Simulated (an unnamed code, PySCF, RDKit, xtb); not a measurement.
**CH9GeN3O: which of the isomers drawn lies lowest?**

Which of a sample of isomers of CH9GeN3O is the most stable in the gas at 298.15 K, and what are its properties? The sample is small against all isomers, and the most stable one of this formula need not be in it. One structure proposed beforehand is put among the starts (marked given), to see whether the search confirms or beats it.

Plan: many cheap relaxations first (GFN2-xTB), then density-functional screening, relaxation at PBE0-D4/def2-SVP, vibrations (at GFN2-xTB) and a final energy. The numbers are computed, not measured.

3 further runs of the same task are left out: 3 set aside as unsound or not needed.

## (1) Candidates

Isomers were drawn by moving bonds and hydrogen atoms under normal valences; this is a sample, not all of them. O–O, O–halogen and N–halogen bonds and N–N–N chains are not drawn. That gives 12 candidates. 16 further drawn patterns joined in a later round (c007, c002, c243, c507, c142, c360, c043, c076 and others).

```csv
label,SMILES,spin
c038,NC[O][GeH]([NH2])[NH2],singlet
c046,N[CH2][Ge@H]([OH])[NH]N,singlet
c089,C[O][Ge@H]([NH2])[NH]N,singlet
c135,N[CH2][Ge@H]([NH2])[NH]O,singlet
c247,CO[N](N)[GeH2][NH2],singlet
c259,[CH3][Ge]([NH2])([NH2])[O]N,singlet
c277,NNC[O][GeH2][NH2],singlet
c345,NC[O][GeH2][NH]N,singlet
c430,C[O][Ge]([NH2])([NH2])[NH2],singlet
c509,N[NH][Ge@H]([NH2])[CH2]O,singlet
c809,CN[O][GeH2][NH]N,singlet
c934,NCO[NH][GeH2][NH2],singlet
```

Candidates are built by distance geometry, with a force field where one applies, in up to four conformers (letters a to d).

## (2) Cheap relaxation of all starts

All 77 starts are relaxed the same way. One of them, c043b (drawn by moving bonds of c038b, generation 1, embedded by distance geometry and UFF), in full:

start.xyz

```xyz
15
c043b
C      0.444571     1.174964     0.868643
Ge     0.291633    -1.546165     0.750014
N     -0.973760     1.419054     0.844166
N      0.765342     0.057512    -0.032235
N      0.630470    -2.924995    -0.453290
O      1.173689    -1.795681     2.239798
H     -1.246292     2.207205     1.447602
H     -1.267951     1.697889    -0.168210
H      0.967859     2.130262     0.470060
H      0.789211     0.977120     1.883266
H      1.842738     0.077534    -0.073551
H     -1.274141    -1.493311     1.071189
H      1.622717    -2.900840    -0.708556
H      0.099012    -2.717639    -1.354363
H      0.646713    -1.390001     2.936422
```

Launch:

```
$ xtb start.xyz --gfn 2 --opt
```

Output, shortened:

```text
* xtb version 6.7.1
[...]
          :  # basis functions                  39          :
[...]
          :  # electrons                        38          :
[...]
          :  Hamiltonian                  GFN2-xTB          :
[...]
          :  net charge                          0          :
          :  unpaired electrons                  0          :
[...]
   *** convergence criteria satisfied after 12 iterations ***
[...]
   *** GEOMETRY OPTIMIZATION CONVERGED AFTER 30 ITERATIONS ***
[...]
   *** convergence criteria satisfied after 3 iterations ***
[...]
         ::                     SUMMARY                     ::
         :::::::::::::::::::::::::::::::::::::::::::::::::::::
         :: total energy             -21.502302010809 Eh    ::
         :: gradient norm              0.000708176209 Eh/a0 ::
         :: HOMO-LUMO gap              7.065497480467 eV    ::
         ::.................................................::
         :: SCC energy               -21.690021701425 Eh    ::
         :: -> isotropic ES            0.052252442207 Eh    ::
         :: -> anisotropic ES          0.001012870315 Eh    ::
         :: -> anisotropic XC          0.012957654905 Eh    ::
         :: -> dispersion             -0.009397301181 Eh    ::
         :: repulsion energy           0.187719690616 Eh    ::
         :: add. restraining           0.000000000000 Eh    ::
         :: total charge               0.000000000000 e     ::
         :::::::::::::::::::::::::::::::::::::::::::::::::::::
[...]
        19        2.0000           -0.3567703              -9.7082 (HOMO)
        20                         -0.0971181              -2.6427 (LUMO)
[...]
          | TOTAL ENERGY              -21.502302010809 Eh   |
          | GRADIENT NORM               0.000708176209 Eh/α |
          | HOMO-LUMO GAP               7.065497480467 eV   |
           -------------------------------------------------
[...]
```

## (3) The minima found

77 of the 77 relaxations converged. 77 distinct structures remain, the lowest 22 here:

```csv
label,start,SMILES after,spin,energy (kcal/mol)
c002b,drawn,C[NH][Ge]([NH2])([NH2])[OH],singlet,0.0
c002a,drawn,C[NH][Ge]([NH2])([NH2])[OH],singlet,0.4
c430a,given,C[O][Ge]([NH2])([NH2])[NH2],singlet,5.5
c430b,drawn,C[O][Ge]([NH2])([NH2])[NH2],singlet,6.0
c043b,drawn,NC[NH][GeH]([NH2])[OH],singlet,6.2
c043a,drawn,NC[NH][GeH]([NH2])[OH],singlet,7.1
c038b,drawn,NC[O][GeH]([NH2])[NH2],singlet,7.9
c038a,drawn,NC[O][GeH]([NH2])[NH2],singlet,9.0
c038d,drawn,NC[O][GeH]([NH2])[NH2],singlet,9.1
c038c,drawn,NC[O][GeH]([NH2])[NH2],singlet,9.3
c795b,drawn,N[CH2][Ge]([NH2])([NH2])[OH],singlet,12.9
c795a,drawn,N[CH2][Ge]([NH2])([NH2])[OH],singlet,14.1
c438b,drawn,[NH2][GeH2][NH]C(N)O,singlet,16.1
c142a,drawn,[NH2][GeH]([NH2])[NH]CO,singlet,16.8
c142b,drawn,[NH2][GeH]([NH2])[NH]CO,singlet,17.0
c438a,drawn,[NH2][GeH2][NH]C(N)O,singlet,18.0
c007b,drawn,[NH2][Ge]([NH2])([NH2])[CH2]O,singlet,25.4
c007a,drawn,[NH2][Ge]([NH2])([NH2])[CH2]O,singlet,25.6
c034a,drawn,[CH3][Ge]([NH2])([OH])[NH]N,singlet,28.6
c063a,drawn,C[NH][GeH]([OH])[NH]N,singlet,29.2
c034b,drawn,[CH3][Ge]([NH2])([OH])[NH]N,singlet,29.8
c063b,drawn,C[NH][GeH]([OH])[NH]N,singlet,31.3
```

## (4) Second filter: single points

A choice of the minima (the low ones first, few conformers of a pattern, up to a cap) and the lowest that fell apart get a single point at r2SCAN-D4/def2-SVP on the tight-binding geometry, and one at HF/STO-3G for comparison. Some singlets are also tried as triplets at the same geometry (label ending in t). Within 30 kcal/mol but not screened, among others: c038d, c038c, c438b, c142a, c142b, c438a, c007b, c007a, c034a, c063a and 1 more. The first, c430a:

input.yaml

```yaml
crystal:
  periodic: [false, false, false]
  atoms:
    - symbol: C
      position_ang: [-0.293392, -1.733431, 1.412282]
    - symbol: Ge
      position_ang: [0.182740, 0.476682, -0.296825]
    - symbol: "N"
      position_ang: [0.020469, -0.647148, -1.723259]
    - symbol: N
      position_ang: [1.682722, 1.502348, -0.258893]
    - symbol: "N"
      position_ang: [-1.317676, 1.518601, -0.342205]
    - symbol: O
      position_ang: [0.396208, -0.534165, 1.152820]
    - symbol: H
      position_ang: [0.336184, -2.334265, 2.071666]
    - symbol: H
      position_ang: [-0.492707, -2.294661, 0.497319]
    - symbol: H
      position_ang: [-1.243609, -1.533279, 1.915228]
    - symbol: H
      position_ang: [0.854377, -1.186612, -1.911946]
    - symbol: H
      position_ang: [-0.241995, -0.179156, -2.579092]
    - symbol: H
      position_ang: [1.520460, 2.493533, -0.358918]
    - symbol: H
      position_ang: [2.250341, 1.351707, 0.562672]
    - symbol: H
      position_ang: [-1.521031, 2.022301, 0.510064]
    - symbol: H
      position_ang: [-2.154891, 1.026744, -0.621513]
basis:
  gaussian:
    orbitals: def2-SVP
hamiltonian:
  xc: {name: r2SCAN}
  dispersion: d4
scf:
  lower_state_search: "off"
output: {orbitals: {seedname: orbitals}}
```

Launch:

```
$ dft run input.yaml --threads 2 --pin off --max-ram 6090MiB --events-out events.jsonl --progress --plain --runs-dir runs
```

Output, shortened:

```text
Warning: RAYON_NUM_THREADS=2 ignored (pool sized by the plan → 2); use --threads N
Functional definition: r2SCAN
  name "r2SCAN"
[...]
1690 factors; their error is unknown
[...]
mean field -64203.28295163 eV, -2359.4271299241 hartree, gradient 5.4e-6 eV, S^2 0.000000; 0 other end points of the search recorded, 0 dependent functions left out
reference -64203.28296328 eV, -2359.4271303524 hartree; 38, 38 occupied and 109, 109 virtual orbitals, 1690 factors
Total energy: -64203.37037640 eV, -2359.4303427253 hartree
Checks for a lower state left out: stability, starts, cluster_reference, orbital_swaps, neighbouring_geometries, increment
```

Run time: 2.9 s. Hardware: 2 threads of Arm Neoverse V2, shared host; peak memory 0.2 GiB.

Relative energies in kcal/mol, each column from its lowest structure that stays in one piece:

```csv
label,SMILES,spin,GFN2-xTB,HF/STO-3G,r2SCAN-D4/def2-SVP
c002a,C[NH][Ge]([NH2])([NH2])[OH],singlet,0.4,2.5,0.0
c002b,C[NH][Ge]([NH2])([NH2])[OH],singlet,0.0,3.0,0.4
c430a,C[O][Ge]([NH2])([NH2])[NH2],singlet,5.5,0.0,3.3
c430b,C[O][Ge]([NH2])([NH2])[NH2],singlet,6.0,0.6,4.8
c795b,N[CH2][Ge]([NH2])([NH2])[OH],singlet,12.9,18.4,12.2
c795a,N[CH2][Ge]([NH2])([NH2])[OH],singlet,14.1,19.5,13.6
c038b,NC[O][GeH]([NH2])[NH2],singlet,7.9,14.3,15.2
c038a,NC[O][GeH]([NH2])[NH2],singlet,9.0,15.1,15.9
c043b,NC[NH][GeH]([NH2])[OH],singlet,6.2,20.2,17.2
c043a,NC[NH][GeH]([NH2])[OH],singlet,7.1,22.0,17.2
c002at,C[NH][Ge]([NH2])([NH2])[OH],triplet,–,–,131.9
c430at,C[O][Ge]([NH2])([NH2])[NH2],triplet,–,–,143.3
```

## (5) Refinement at PBE0-D4/def2-SVP

4 candidates are relaxed at PBE0-D4/def2-SVP (chosen among the lowest in one piece). The first, c430a:

input.yaml

```yaml
crystal:
  periodic: [false, false, false]
  atoms:
    - {symbol: C, position_ang: [-0.293392, -1.733431, 1.412282]}
    - {symbol: Ge, position_ang: [0.182740, 0.476682, -0.296825]}
    - {symbol: "N", position_ang: [0.020469, -0.647148, -1.723259]}
    - {symbol: "N", position_ang: [1.682722, 1.502348, -0.258893]}
    - {symbol: "N", position_ang: [-1.317676, 1.518601, -0.342205]}
    - {symbol: O, position_ang: [0.396208, -0.534165, 1.152820]}
    - {symbol: H, position_ang: [0.336184, -2.334265, 2.071666]}
    - {symbol: H, position_ang: [-0.492707, -2.294661, 0.497319]}
    - {symbol: H, position_ang: [-1.243609, -1.533279, 1.915228]}
    - {symbol: H, position_ang: [0.854377, -1.186612, -1.911946]}
    - {symbol: H, position_ang: [-0.241995, -0.179156, -2.579092]}
    - {symbol: H, position_ang: [1.520460, 2.493533, -0.358918]}
    - {symbol: H, position_ang: [2.250341, 1.351707, 0.562672]}
    - {symbol: H, position_ang: [-1.521031, 2.022301, 0.510064]}
    - {symbol: H, position_ang: [-2.154891, 1.026744, -0.621513]}
basis:
  gaussian:
    orbitals: def2-SVP
hamiltonian:
  xc: pbe0
  dispersion: d4
scf:
  lower_state_search: off
relax:
  f_tol: 0.006
```

Launch:

```
$ dft run input.yaml --threads 2 --pin off --max-ram 6090MiB --events-out events.jsonl --progress --plain --runs-dir runs
```

Output:

```text
Warning: RAYON_NUM_THREADS=2 ignored (pool sized by the plan → 2); use --threads N
The last accepted step is kept in runs//last_step.txt (removed where the run ends without a failure and the disk answers)
Functional definition: PBE0
  name "PBE0"
  parameter a = 0.25
  parameter kappa = 0.804
  parameter beta = 0.06672455060314922
  exchange = (1 - a)*pbe_x(kappa = kappa, mu = beta*pi^2/3) + a*exact_x
  correlation = pbe_c(beta = beta)
these checks for a lower state are left out or cut short: stability, starts, cluster_reference, orbital_swaps, neighbouring_geometries, increment
1613 factors; integrals over basis functions are off by at most 3.4e-4 eV
mean field evaluation 1: about -64176.3922 eV, gradient 9.0e1 eV
mean field evaluation 2: about -64166.6424 eV, gradient 1.1e2 eV
mean field evaluation 4: about -64191.8770 eV, gradient 3.6e0 eV
mean field evaluation 8: about -64191.9361 eV, gradient 4.3e-2 eV
mean field evaluation 16: about -64191.9361 eV, gradient 1.2e-5 eV
mean field -64191.93607197 eV, -2359.0101397879 hartree, gradient 5.1e-6 eV, S^2 0.000000; 0 other end points of the search recorded, 0 dependent functions left out
the calculation of the forces begins
reference -64191.93610289 eV, -2359.0101409242 hartree; 38, 38 occupied and 109, 109 virtual orbitals, 1613 factors
relax step   1: F+E_penalty+E_count = -64192.21905144 eV  Δ(F+E_penalty+E_count) = +0.000e0 eV  max|allowed force component| = 7.979e-1 eV/Å  Δτ_max = 0.0000 Å  (15 SCF iters, accepted)
these checks for a lower state are left out or cut short: stability, starts, cluster_reference, orbital_swaps, neighbouring_geometries, increment
1613 factors; integrals over basis functions are off by at most 3.5e-4 eV
mean field -64191.96369197 eV, -2359.0111548040 hartree, gradient 1.0e-6 eV, S^2 0.000000; 0 other end points of the search recorded, 0 dependent functions left out
the calculation of the forces begins
reference -64191.96372292 eV, -2359.0111559415 hartree; 38, 38 occupied and 109, 109 virtual orbitals, 1613 factors
relax step   2: F+E_penalty+E_count = -64192.24711016 eV  Δ(F+E_penalty+E_count) = -2.806e-2 eV  max|allowed force component| = 3.505e-1 eV/Å  Δτ_max = 0.0468 Å  (20 SCF iters, accepted)
these checks for a lower state are left out or cut short: stability, starts, cluster_reference, orbital_swaps, neighbouring_geometries, increment
1613 factors; integrals over basis functions are off by at most 3.5e-4 eV
mean field evaluation 32: about -64191.9702 eV, gradient 1.2e-6 eV
mean field -64191.97018878 eV, -2359.0113935574 hartree, gradient 1.2e-6 eV, S^2 0.000000; 0 other end points of the search recorded, 0 dependent functions left out
the calculation of the forces begins
reference -64191.97021974 eV, -2359.0113946951 hartree; 38, 38 occupied and 109, 109 virtual orbitals, 1613 factors
relax step   3: F+E_penalty+E_count = -64192.25412698 eV  Δ(F+E_penalty+E_count) = -7.017e-3 eV  max|allowed force component| = 9.201e-2 eV/Å  Δτ_max = 0.0511 Å  (19 SCF iters, accepted)
[... from here on, the SCF cycles and remarks between the steps are left out ...]
relax step   4: F+E_penalty+E_count = -64192.25443720 eV  Δ(F+E_penalty+E_count) = -3.102e-4 eV  max|allowed force component| = 1.397e-1 eV/Å  Δτ_max = 0.0499 Å  (19 SCF iters, accepted)
relax step   5: F+E_penalty+E_count = -64192.25738423 eV  Δ(F+E_penalty+E_count) = -2.947e-3 eV  max|allowed force component| = 3.423e-2 eV/Å  Δτ_max = 0.0231 Å  (20 SCF iters, accepted)
relax step   6: F+E_penalty+E_count = -64192.25771340 eV  Δ(F+E_penalty+E_count) = -3.292e-4 eV  max|allowed force component| = 8.467e-2 eV/Å  Δτ_max = 0.0606 Å  (19 SCF iters, accepted)
relax step   7: F+E_penalty+E_count = -64192.25881226 eV  Δ(F+E_penalty+E_count) = -1.099e-3 eV  max|allowed force component| = 1.232e-2 eV/Å  Δτ_max = 0.0247 Å  (20 SCF iters, accepted)
relax step   8: F+E_penalty+E_count = -64192.25910214 eV  Δ(F+E_penalty+E_count) = -2.899e-4 eV  max|allowed force component| = 5.717e-3 eV/Å  Δτ_max = 0.0245 Å  (20 SCF iters, accepted)
relax step   9: F+E_penalty+E_count = -64192.25933523 eV  Δ(F+E_penalty+E_count) = -2.331e-4 eV  max|allowed force component| = 4.863e-2 eV/Å  Δτ_max = 0.0665 Å  (19 SCF iters, accepted)
relax step  10: F+E_penalty+E_count = -64192.25951811 eV  Δ(F+E_penalty+E_count) = -1.829e-4 eV  max|allowed force component| = 1.703e-2 eV/Å  Δτ_max = 0.0041 Å  (13 SCF iters, accepted)
relax step  11: F+E_penalty+E_count = -64192.25959782 eV  Δ(F+E_penalty+E_count) = -7.970e-5 eV  max|allowed force component| = 5.627e-3 eV/Å  Δτ_max = 0.0099 Å  (14 SCF iters, accepted)
relax step  12: F+E_penalty+E_count = -64192.25965404 eV  Δ(F+E_penalty+E_count) = -5.623e-5 eV  max|allowed force component| = 7.064e-3 eV/Å  Δτ_max = 0.0227 Å  (20 SCF iters, accepted)
relax step  13: F+E_penalty+E_count = -64192.25966904 eV  Δ(F+E_penalty+E_count) = -1.499e-5 eV  max|allowed force component| = 9.012e-3 eV/Å  Δτ_max = 0.0213 Å  (20 SCF iters, accepted)
these checks for a lower state are left out or cut short: stability, starts, cluster_reference, orbital_swaps, neighbouring_geometries, increment
1613 factors; integrals over basis functions are off by at most 3.5e-4 eV
mean field -64191.97483486 eV, -2359.0115642977 hartree, gradient 2.9e-6 eV, S^2 0.000000; 0 other end points of the search recorded, 0 dependent functions left out
the calculation of the forces begins
reference -64191.97486567 eV, -2359.0115654302 hartree; 38, 38 occupied and 109, 109 virtual orbitals, 1613 factors
relax step  14: F+E_penalty+E_count = -64192.25967609 eV  Δ(F+E_penalty+E_count) = -7.054e-6 eV  max|allowed force component| = 3.024e-3 eV/Å  Δτ_max = 0.0020 Å  (12 SCF iters, accepted)
Total energy: -64192.25970691 eV, -2359.0220331525 hartree
Atom 0 at    -0.306083    -1.690337     1.374358 Å, force    -0.001520    -0.001744     0.001405 eV/Å
Atom 1 at     0.232959     0.443853    -0.301661 Å, force     0.001041     0.001796    -0.000986 eV/Å
Atom 2 at     0.038725    -0.646321    -1.749335 Å, force    -0.001821     0.000278     0.000619 eV/Å
Atom 3 at     1.683387     1.533078    -0.233845 Å, force    -0.000063     0.001408     0.000174 eV/Å
Atom 4 at    -1.309986     1.408936    -0.268542 Å, force     0.000039    -0.002761     0.000887 eV/Å
Atom 5 at     0.550041    -0.622293     1.090192 Å, force    -0.000115    -0.000818     0.000380 eV/Å
Atom 6 at     0.140273    -2.301072     2.176397 Å, force    -0.001587     0.001978    -0.003024 eV/Å
Atom 7 at    -0.474271    -2.343949     0.498133 Å, force    -0.000067     0.000833     0.002396 eV/Å
Atom 8 at    -1.299556    -1.350299     1.728944 Å, force     0.002716    -0.001225    -0.001120 eV/Å
Atom 9 at     0.878559    -1.170462    -1.980029 Å, force     0.000163     0.000256     0.000696 eV/Å
Atom 10 at    -0.279987    -0.165338    -2.586159 Å, force     0.000282    -0.000084    -0.000093 eV/Å
Atom 11 at     1.513113     2.509058    -0.452878 Å, force     0.000570    -0.000223     0.000093 eV/Å
Atom 12 at     2.209855     1.453312     0.631152 Å, force     0.000010    -0.000191    -0.000259 eV/Å
Atom 13 at    -1.437605     2.010080     0.539540 Å, force     0.000420    -0.000021    -0.000707 eV/Å
Atom 14 at    -2.161225     0.880951    -0.436867 Å, force    -0.000066     0.000519    -0.000463 eV/Å
Dipole moment:    -0.209136     0.187995    -0.025296 e Å
Checks for a lower state left out: stability, starts, cluster_reference, orbital_swaps, neighbouring_geometries, increment
```

Run time: 60 s. Hardware: 2 threads of Arm Neoverse V2, shared host; peak memory 0.41 GiB.

Energy change by step (eV): 0.0000, -0.0281, -0.0351, -0.0354, -0.0383, -0.0387, -0.0398, -0.0401, -0.0403, -0.0405, -0.0405, -0.0406, -0.0406, -0.0406.

After the run. Bond lengths: Ge2–N3 1.823 Å, Ge2–N4 1.815 Å, Ge2–N5 1.820 Å, C1–O6 1.398 Å, Ge2–O6 1.782 Å, C1–H7 1.102 Å, C1–H8 1.106 Å, C1–H9 1.108 Å, N3–H10 1.016 Å, N3–H11 1.016 Å, N4–H12 1.015 Å, N4–H13 1.016 Å, N5–H14 1.015 Å, N5–H15 1.016 Å. Some angles: N3–Ge2–N4 118.3°, N3–Ge2–N5 104.0°, N3–Ge2–O6 106.4°, N4–Ge2–N5 111.0°, N4–Ge2–O6 100.8°, N5–Ge2–O6 117.0°, C1–O6–Ge2 120.5°, Ge2–N3–H10 113.6°, Ge2–N3–H11 113.8°, Ge2–N4–H12 115.8°.

[end of part 1 of 3]
